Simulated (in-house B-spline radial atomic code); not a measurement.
# Mc⁶⁸⁺: ionisation energy by several methods

Wanted: one ionisation energy, Mc⁶⁸⁺ to configuration [Kr] 4d10, up the ladder of functionals.

The numbers are computed with in-house B-spline radial atomic code version 1 (scalar-relativistic (X2C), several functionals, spin-polarised; spherical all-electron atom at the radial basis limit), except any that are marked as measured or tabulated.

**1. The atom as given**

- element: moscovium (Z = 115)
- charge: +68
- electrons: 47
- configuration: [Kr] 4d10 4f1
- nucleus: Fermi, rms radius 6.104 fm

The outer shells:

[Kr] 4d10 4f1
```
[Kr] core
4d [↑↓][↑↓][↑↓][↑↓][↑↓]
4f [↑ ][  ][  ][  ][  ][  ][  ]
```

Where spins are not typed, each open shell is filled with up spins first.

The configuration is taken from the isoelectronic series, and need not be the lowest at this charge.

**2. SCAN**

Settings of the run:

```ini
Z = 115
electrons = 47.0
configuration = [Kr] 4d10 4f1
hamiltonian = x2c
method = scan,scan
spin_polarised = True
nucleus = fermi
rms_radius = 6.103572572549927
mass_number = 290
atomic_mass = 290.196235
speed_of_light = 137.035999084
```

Results of the run (chosen fields of its result record, rounded):

```text
status: converged
scf [iteration, energy, orbital gradient]:
  - [1, -46746.3143541, 0.584]
  - [2, -46746.3409507, 0.00255]
  - [3, -46746.3409527, 0.00124]
  - [4, -46746.3409531, 0.000611]
  - [5, -46746.3409532, 3.03e-05]
  - [6, -46746.3409532, 3.85e-06]
  - [7, -46746.3409532, 9.88e-08]
energy [hartree]: {"total": -46746.3409532, "kinetic": 70513.7056536, "nuclear": -125217.604886, "coulomb": 8545.46179007, "xc": -587.903510821}
orbitals [hartree, bohr; first row names the columns]:
  - ["name", "occ", "eps", "<r>", "<r^2>", "<1/r>", "r_max"]
  - ["1s up", 1.0, -7703.0834, 0.0082323, 0.0001047, 255.03, 0.003723]
  - ["1s down", 1.0, -7703.0837, 0.0082323, 0.0001047, 255.03, 0.003723]
  - ["2s up", 1.0, -1706.053, 0.037774, 0.0017718, 64.59, 0.032161]
  - ["2s down", 1.0, -1706.0477, 0.037773, 0.0017718, 64.59, 0.032161]
  - ["2p up", 3.0, -1316.9176, 0.038783, 0.0018752, 34.313, 0.02934]
  - ["2p down", 3.0, -1316.9114, 0.038783, 0.0018751, 34.313, 0.029339]
  - ["3s up", 1.0, -565.787, 0.10089, 0.011834, 21.456, 0.094452]
  - ["3s down", 1.0, -565.68399, 0.10087, 0.01183, 21.463, 0.094444]
  - ["3p up", 3.0, -461.08302, 0.10989, 0.014151, 13.633, 0.10237]
  - ["3p down", 3.0, -460.94943, 0.10986, 0.014144, 13.637, 0.10236]
  - ["3d up", 5.0, -393.29024, 0.10326, 0.012421, 11.571, 0.085875]
  - ["3d down", 5.0, -393.17637, 0.10323, 0.012413, 11.574, 0.085852]
  - ["4s up", 1.0, -253.69765, 0.20832, 0.049195, 9.2702, 0.20506]
  - ["4s down", 1.0, -253.52002, 0.20839, 0.049225, 9.2635, 0.20507]
  - ["4p up", 3.0, -216.84658, 0.22862, 0.059526, 6.6062, 0.22606]
  - ["4p down", 3.0, -216.69735, 0.22871, 0.059566, 6.6019, 0.22608]
  - ["4d up", 5.0, -190.29503, 0.23221, 0.061886, 5.7786, 0.2269]
  - ["4d down", 5.0, -190.14112, 0.23232, 0.06194, 5.7746, 0.22695]
  - ["4f up", 1.0, -171.2647, 0.21252, 0.050962, 5.3923, 0.18446]
sum_r [bohr^k]: {"-1": 1206.884, "1": 6.541954, "2": 1.373514}
ionisation_energy [hartree]: 173.202464
```

Run time: 0.22 s. Hardware: 1 thread, shared host.

The run also solves the next ion with the same method; the record keeps the difference, ionisation_energy. Meta-GGA runs start from a PBE run whose iterations are not counted.

**3. Hartree-Fock**

Changes to the settings of step 2:

```diff
@@ -4,3 +4,3 @@
 hamiltonian = x2c
-method = scan,scan
+method = hf
 spin_polarised = True
```

Result record:

```text
status: converged
scf [iteration, energy, orbital gradient]:
  - [1, -46547.622285, 16.0]
  - [2, -46730.1426472, 1.46]
  - [3, -46732.9749612, 0.628]
  - [4, -46733.4999063, 0.271]
  - [5, -46733.6171318, 0.0358]
  - [6, -46733.6194372, 0.000293]
  - [7, -46733.6194373, 9.1e-06]
  - [8, -46733.6194373, 1.02e-07]
energy [hartree]: {"total": -46733.6194373, "kinetic": 70447.2888892, "nuclear": -125150.812214, "coulomb": 8542.86206054, "exact_exchange": -572.958173421}
orbitals [hartree, bohr; first row names the columns]:
  - ["name", "occ", "eps", "<r>"]
  - ["1s up", 1.0, -7747.1701, 0.0082253]
  - ["1s down", 1.0, -7747.1706, 0.0082253]
  - ["2s up", 1.0, -1721.7107, 0.037764]
  - ["2s down", 1.0, -1721.7043, 0.037763]
  - ["2p up", 3.0, -1329.3239, 0.038783]
  - ["2p down", 3.0, -1329.3145, 0.038782]
  - ["3s up", 1.0, -573.09651, 0.10085]
  - ["3s down", 1.0, -572.94985, 0.10083]
  - ["3p up", 3.0, -466.97751, 0.10978]
  - ["3p down", 3.0, -466.78411, 0.10975]
  - ["3d up", 5.0, -397.93429, 0.10309]
  - ["3d down", 5.0, -397.71343, 0.10303]
  - ["4s up", 1.0, -257.09823, 0.20858]
  - ["4s down", 1.0, -256.87774, 0.20863]
  - ["4p up", 3.0, -219.60093, 0.22861]
  - ["4p down", 3.0, -219.39424, 0.2287]
  - ["4d up", 5.0, -192.15375, 0.23243]
  - ["4d down", 5.0, -191.8953, 0.2326]
  - ["4f up", 1.0, -173.2683, 0.21256]
sum_r [bohr^k]: {"-1": 1206.084, "1": 6.54245, "2": 1.37385}
ionisation_energy [hartree]: 173.184007
```

Wall time 0.2 s (1 thread, shared host).

**4. LDA (PW92)**

Changes to the settings of step 3:

```diff
@@ -4,3 +4,3 @@
 hamiltonian = x2c
-method = hf
+method = lda,pw
 spin_polarised = True
```

Result record:

```text
status: converged
scf [iteration, energy, orbital gradient]:
  - [1, -46531.7680965, 15.9]
  - [2, -46710.576842, 1.97]
  - [3, -46715.862959, 0.8]
  - [4, -46716.7417947, 0.325]
  - [5, -46716.9080406, 0.06]
  - [6, -46716.9144619, 0.000424]
  - [7, -46716.9144622, 8.47e-06]
  - [8, -46716.9144622, 1.89e-07]
energy [hartree]: {"total": -46716.9144622, "kinetic": 70423.5299606, "nuclear": -125125.981386, "coulomb": 8543.6743041, "xc": -558.137341138}
orbitals [hartree, bohr; first row names the columns]:
  - ["name", "occ", "eps", "<r>"]
  - ["1s up", 1.0, -7689.6217, 0.0082411]
  - ["1s down", 1.0, -7689.6219, 0.0082411]
  - ["2s up", 1.0, -1701.5871, 0.037818]
  - ["2s down", 1.0, -1701.5824, 0.037818]
  - ["2p up", 3.0, -1314.6476, 0.038793]
  - ["2p down", 3.0, -1314.642, 0.038792]
  - ["3s up", 1.0, -563.79887, 0.10103]
  - ["3s down", 1.0, -563.71049, 0.10102]
  - ["3p up", 3.0, -459.95445, 0.10999]
  - ["3p down", 3.0, -459.85099, 0.10997]
  - ["3d up", 5.0, -392.67, 0.10327]
  - ["3d down", 5.0, -392.58374, 0.10325]
  - ["4s up", 1.0, -252.86428, 0.20816]
  - ["4s down", 1.0, -252.73136, 0.20819]
  - ["4p up", 3.0, -216.23829, 0.22872]
  - ["4p down", 3.0, -216.12181, 0.22877]
  - ["4d up", 5.0, -190.06599, 0.2322]
  - ["4d down", 5.0, -189.95178, 0.23227]
  - ["4f up", 1.0, -171.36366, 0.21234]
sum_r [bohr^k]: {"-1": 1205.846, "1": 6.542883, "2": 1.374058}
ionisation_energy [hartree]: 173.332442
```

It took 0.13 s on 1 thread, shared host.

**5. All methods side by side**

| method | rung | total energy (hartree) | ΔSCF (eV) | −ε highest (eV) |
| --- | --- | --- | --- | --- |
| LDA (PW92) | LDA | -46716.9145 | 4716.62 | 4663.04 (4f up) |
| SCAN | meta-GGA | -46746.3410 | 4713.08 | 4660.35 (4f up) |
| Hartree-Fock | Hartree-Fock | -46733.6194 | 4712.58 | 4714.87 (4f up) |

**Reading.** For the ionisation energy the methods span 4.04 eV, from Hartree-Fock (4712.58 eV) to LDA (PW92) (4716.62 eV), which is 0.086 % of the mean. No tabulated value is at hand. Relativistic terms that a run leaves out are large in so heavy an atom.

Members of this set that are not shown: 3 used exact exchange with fractional occupations of an open shell, which is unsound here.

What each method cost (CPU seconds, one thread, shared host; runs marked * also made radial tables):

| method | CPU time |
| --- | --- |
| LDA (PW92) | 0.13 s |
| Hartree-Fock | 0.2 s |
| SCAN | 0.22 s |
